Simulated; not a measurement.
# MnMoSe2F2: a trial structure relaxed, part 3 of 3

The task: take a trial cell of MnMoSe2F2 to zero force and stress.

DFT PBE+D3(BJ), scalar-relativistic, plane waves, PAW.

## Step 4: Final relaxation

The end of the coarse run is the new start.

The input, input.yaml:

```yaml
crystal:
  lattice:
    - [3.3025199499, -8.6e-09, 0.0]
    - [-1.6512599675, 2.8600661774, 0.0]
    - [0.0, 0.0, 41.05300104]
  atoms:
    - { symbol: Mn, position: [0.6666666667, 0.3333333333, 0.3696815816], spin: -3.93 }
    - { symbol: Mo, position: [0.0, 0.0, 0.2095959638] }
    - { symbol: Se, position: [0.6666666667, 0.3333333333, 0.2503409729] }
    - { symbol: Se, position: [0.6666666667, 0.3333333333, 0.1689171297] }
    - { symbol: F, position: [0.3333333333, 0.6666666667, 0.3932881882], spin: -0.14 }
    - { symbol: F, position: [0.6666666667, 0.3333333333, 0.3261701096], spin: -0.16 }
  periodic: [true, true, false]
basis:
  ecutwfc: 420
kpoints:
  mp_grid: { grid: [12, 12, 1] }
hamiltonian:
  xc: pbe
  dispersion: d3bj
scf:
  occupations: { method: gaussian, width: 0.1 }
output:
  forces: true
  stress: true
  eigenvalues: true
  populations: true
magnetization:
  spin_polarized: true
relax:
  adjacent_minimum: "off"
  f_tol: 0.01
  max_steps: 80
  cell: { stress_2d_tol: 0.02 }
```

Command:

```console
$ dft run input.yaml --threads 1 --pin off --max-ram 2560MiB --backend cpu --events-out ev --progress --plain --runs-dir out
```

The log of the run, shortened:

```text
Warning: crystal.periodic: the lattice vector that does not repeat stood 0.000° off the slab's normal, 41.053 Å along it as the deck builds it. The run solves the slab on a vector along the normal, 42.222 Å long, with every atom where it was (on the deck's vector they left 31.84 Å outside [...]
Warning: RAYON_NUM_THREADS=1 ignored (pool sized by the plan → 1); use --threads N
[...]
Pseudopotentials: kind: paw
Pseudopotential: Mn, paw, valence charge 15, recommended cutoff 420 eV (normal), Mn.paw
Pseudopotential: Mo, paw, valence charge 14, recommended cutoff 420 eV (normal), Mo.paw
[...]
    - { symbol: Se, position: [0.6666666666666667, 0.3333333333333333, 0.24347007699286854] }
    - { symbol: Se, position: [0.6666666666666667, 0.3333333333333333, 0.164347576285457] }
    - { symbol: F, position: [0.3333333333333333, 0.6666666666666665, 0.38232034318302355] }
    - { symbol: F, position: [0.6666666666666667, 0.3333333333333333, 0.3170518607388036] }
--- Löwdin populations: 6 sites ---
  site symbol       q [e]    m [muB]
     0     Mn     13.7826    -4.5656
     1     Mo     13.7466     0.0032
     2     Se     15.9674     0.0049
     3     Se     16.0405    -0.0003
     4      F      7.6412    -0.1406
     5      F      7.5181    -0.2014
  spilling = 0.004048 (of n_electrons = 75.000000)
```

Run time: 3.3 min. Hardware: 1 thread of Intel Xeon 6975P-C (Granite Rapids), shared host; peak memory 1 GiB.

Relaxation path:

```csv
step,energy from step 1 (eV/cell),largest force component (eV/Å),area (Å²)
1,0.0000,0.0257,9.445
2,0.0001,0.0127,9.449
3,0.0000,0.0085,9.448
4,0.0000,0.0085,9.448
```

Step 1 is the start. The plane-wave basis is chosen anew at step 4, where the geometry repeats and the energy can jump. The program itself set the box along c to 42.2 Å, to cut off the images.

```
                                               before          after
                                 a (Å)          3.303          3.303
                                 b (Å)          3.303          3.303
                                 γ (°)          120.0          120.0
                        area (Å²/atom)           1.57           1.57
thickness between outermost nuclei (Å)           9.21           9.20
                 shortest distance (Å)          1.786          1.786
                           layer group  p3m1 (No. 69)  p3m1 (No. 69)
```

By site:

```csv
atom,moment in the atom's sphere (μB),Löwdin electrons
Mn1,-3.58,13.78
Mo2,0.00,13.75
Se3,0.00,15.97
Se4,0.00,16.04
F5,-0.13,7.64
F6,-0.15,7.52
```

The Löwdin counts miss 0.30 of the 75 electrons, which the atomic orbitals do not span, so they are no charges.

## Step 5: What came out

The summary covers parts 1 to 3.

| quantity | value |
| --- | --- |
| symmetry at the end (tolerance 0.05 Å) | layer group p3m1 (No. 69) |
| relaxed cell | a = 3.303 Å, b = 3.303 Å, γ = 120.0° |
| area | 1.57 Å²/atom |
| thickness between outermost nuclei | 9.20 Å |
| gap on the mesh | none (metal) |
| total moment | -4.94 μB/cell |

What this shows: The layer group p3m1 (No. 69) is kept, at nearly the size of the first guess. No finished test with a distortion of lower symmetry is shown, so the end may be a saddle point. Other magnetic orders were not searched.
